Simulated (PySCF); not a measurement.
# BeH2 (SMILES [H][Be][H]): levels of theory compared

We compute a comparison of 4 runs (HF-D3(0)/aug-pcseg-2, HF/aug-pcseg-2, N12-D3(0)/def2-SVP, MC-PDFT(2,3)/6-31G) of BeH2. The job is set up through a Python script.

Program for the calculation: PySCF 2.14.0.

13 further runs of the same task are left out: 2 that didn't finish, 11 set aside as unsound or not needed.

### 1 The system as given

The species is BeH2 (3 atoms), meant as a singlet with charge 0. As SMILES, `[H][Be][H]`. The shape comes from GFN2-xTB, which is rough for such elements, and wasn't checked as a minimum.

Bond lengths: Be1–H2 1.279 Å, Be1–H3 1.279 Å. Angles: H2–Be1–H3 179.9°.

### 2 Energy and one-electron properties at HF-D3(0)/aug-pcseg-2 (run 1)

The input, input.py:

```python
# BeH2
import numpy
from pyscf import gto, scf, lo

mol = gto.M(
    atom='''
Be    -0.001587    -0.000907    -0.000057
H     -0.034355    -0.043029     2.417186
H      0.035961     0.043936    -2.417149
''',
    verbose=4,
    basis='aug-pcseg-2',
    unit='bohr',
    spin=0,
    max_memory=1860,
    charge=0,
)

mf = mol.RHF()
mf.disp = 'd3zero'
mf.kernel()

e_final = mf.e_tot
print(f'total energy: {e_final:.8f} hartree')
mf.analyze()
quad = mf.quad_moment()
occ = mf.mo_coeff[:, mf.mo_occ > 0]
iaos = lo.vec_lowdin(lo.iao.iao(mol, occ), mf.get_ovlp())
c = iaos.T @ mf.get_ovlp() @ occ
pop_iao, q_iao = scf.hf.mulliken_pop(lo.iao.reference_mol(mol), (c * mf.mo_occ[mf.mo_occ > 0]) @ c.T, numpy.eye(c.shape[0]), verbose=0)
print('IAO charges', numpy.round(q_iao, 4))
```

The run is started by

```console
OMP_NUM_THREADS=1 python input.py
```

Log:

```text
PySCF version 2.14.0

[... 63 lines left out ...]
MO #1   energy= -4.66417059142339  occ= 2
[... 13 lines left out ...]
MO #15  energy= 0.124648913700154  occ= 0
[... 13 lines left out ...]
MO #29  energy= 0.374359342089561  occ= 0
[... 13 lines left out ...]
MO #43  energy= 1.08788443698919   occ= 0
[... 13 lines left out ...]
MO #57  energy= 4.21258887372534   occ= 0
[... 89 lines left out ...]
Dipole moment(X, Y, Z, Debye): -0.00507, -0.00289, -0.00015
[... 2 lines left out ...]
IAO charges [ 1.2384 -0.6192 -0.6192]
```

Wall time 0.82 s (1 thread of Arm Neoverse V2, shared host); peak memory 0.15 GiB.

Atomic charges (e):

| atom | Mulliken | IAO |
| --- | --- | --- |
| Be1 | +1.081 | +1.238 |
| H2 | -0.541 | -0.619 |
| H3 | -0.541 | -0.619 |

### 3 Energy and one-electron properties at HF/aug-pcseg-2 (run 2)

The input, calc.py:

```python
import numpy
from pyscf import gto, scf, lo

mol = gto.Mole()
mol.atom = '''
Be    -0.001587    -0.000907    -0.000057
H     -0.034355    -0.043029     2.417186
H      0.035961     0.043936    -2.417149
'''
mol.max_memory = 1860
mol.unit = 'bohr'
mol.basis = 'aug-pcseg-2'
mol.verbose = 4
mol.build()

hf = scf.RHF(mol)
hf.kernel()

etot = hf.e_tot
print('E(%s) = %.9f' % ('HF', etot))
dip = hf.dip_moment()
pop, q = hf.mulliken_pop()
quad = hf.quad_moment()
occ = hf.mo_coeff[:, hf.mo_occ > 0]
iaos = lo.vec_lowdin(lo.iao.iao(mol, occ), hf.get_ovlp())
c = iaos.T @ hf.get_ovlp() @ occ
pop_iao, q_iao = scf.hf.mulliken_pop(lo.iao.reference_mol(mol), (c * hf.mo_occ[hf.mo_occ > 0]) @ c.T, numpy.eye(c.shape[0]), verbose=0)
print('IAO charges', numpy.round(q_iao, 4))
```

The run is started by

```console
OMP_NUM_THREADS=1 python calc.py
```

Log:

```text
PySCF version 2.14.0

[... 49 lines left out ...]
converged SCF energy = -15.7683358338198
[... 1 line left out ...]
Dipole moment(X, Y, Z, Debye): -0.00507, -0.00289, -0.00015
[... 77 lines left out ...]
IAO charges [ 1.2384 -0.6192 -0.6192]
```

Run time: 0.81 s. Hardware: 1 thread of Arm Neoverse V2, shared host; peak memory 0.14 GiB.

Atomic charges (e):

| atom | Mulliken | IAO |
| --- | --- | --- |
| Be1 | +1.081 | +1.238 |
| H2 | -0.541 | -0.619 |
| H3 | -0.541 | -0.619 |

Run 3 isn't shown in full; the table further down has it.

### 4 The energy at MC-PDFT(2,3)/6-31G (run 4)

The input, run.py:

```python
import numpy
from pyscf import gto, scf, mcscf, mcpdft

mol = gto.M(
    atom='''
Be      -0.000840      -0.000480      -0.000030
H       -0.018180      -0.022770       1.279120
H        0.019030       0.023250      -1.279100
''',
    max_memory=1860,
    verbose=3,
    basis='6-31g',
    spin=0,
)

mf = mol.RHF()
mf.conv_tol = 1e-11
mf.level_shift = 0.2
mf.kernel()

uhf = scf.addons.convert_to_uhf(mf)
uhf.kernel(uhf.make_rdm1(uhf.stability()[0], uhf.mo_occ))
noons, natorbs = mcscf.addons.make_natural_orbitals(uhf)
print('natural occupations', numpy.round(noons[:40], 4))
cas = mcpdft.CASSCF(mf, 'tBLYP', 3, 2)
cas.fix_spin_(ss=0.0)
cas.natorb = True
cas.kernel(natorbs)
energy = cas.e_tot
print('E = %.10f Eh' % energy)
mf.analyze()
```

The run is started by

```console
OMP_NUM_THREADS=1 python run.py
```

Log:

```text
converged SCF energy = -15.757459277348
<class 'pyscf.scf.uhf.UHF'> wavefunction is stable in the internal stability analysis
converged SCF energy = -15.757459277348  <S^2> = -3.5527137e-15  2S+1 = 1
natural occupations [ 2.  2.  2.  0.  0.  0.  0.  0. -0. -0. -0. -0. -0.]
CASSCF energy = -15.7737065646039
CASCI E = -15.7737065646039  E(CI) = -1.52525299505948  S^2 = 0.0000000
MC-PDFT state 0 E = -15.887593565967045, Eot(tBLYP) = -3.610452755821573
E = -15.8875935660 Eh
**** MO energy ****
MO #1   energy= -4.66505466690441  occ= 2
MO #2   energy= -0.491519313232798 occ= 2
MO #3   energy= -0.45437962089039  occ= 2
MO #4   energy= 0.0913859350482106 occ= 0
MO #5   energy= 0.0913862699917254 occ= 0
MO #6   energy= 0.211536139895848  occ= 0
MO #7   energy= 0.27956465207577   occ= 0
MO #8   energy= 0.443897568013259  occ= 0
MO #9   energy= 0.474212969531969  occ= 0
MO #10  energy= 0.474213000905278  occ= 0
MO #11  energy= 0.618094493902372  occ= 0
MO #12  energy= 1.22324342204181   occ= 0
MO #13  energy= 1.49801287815959   occ= 0
 ** Mulliken atomic charges  **
charge of    0Be =      1.00597
charge of    1H =     -0.50298
charge of    2H =     -0.50299
Dipole moment(X, Y, Z, Debye): -0.00435, -0.00248, -0.00014
```

Wall time 1.6 s (1 thread of Arm Neoverse V2, shared host); peak memory 0.15 GiB.

### 5 All runs side by side

| run | level | task | integral approximation | energy (Eh) | dipole moment (D) of the reference | HOMO energy (eV) | LUMO energy (eV) | wall time |
| --- | --- | --- | --- | --- | --- | --- | --- | --- |
| 1 | HF-D3(0)/aug-pcseg-2 | properties | none | -15.768534 | 0.01 | -12.39 | 0.57 | 0.82 s |
| 2 | HF/aug-pcseg-2 | properties | none | -15.768336 | 0.01 | -12.39 | 0.57 | 0.81 s |
| 3 | N12-D3(0)/def2-SVP (Coulomb fitting set) | energy | def2-universal-jfit | -15.911775 | 0.00 | -7.38 | -1.28 | 0.83 s |
| 4 | MC-PDFT(2,3)/6-31G | energy | none | -15.887594 | 0.01 | -12.36 | 2.49 | 1.6 s |

### 6 Summary of results

| quantity | value |
| --- | --- |
| run 4: total energy | -15.88759 Eh |
| run 4: dipole moment (Hartree–Fock density) | 0.01 D |
| run 4: HOMO energy (Hartree–Fock orbitals) | -12.36 eV |
| run 4: LUMO energy (Hartree–Fock orbitals) | 2.49 eV |
| run 4: HOMO–LUMO gap (Hartree–Fock orbitals) | 14.85 eV |

In words: Over runs 1, 2, 3 the HOMO–LUMO gap runs from 6.10 eV (N12-D3(0)/def2-SVP) to 12.95 eV (HF-D3(0)/aug-pcseg-2). The two ends differ in method and basis. All runs together took 4 s, the longest 1.6 s.
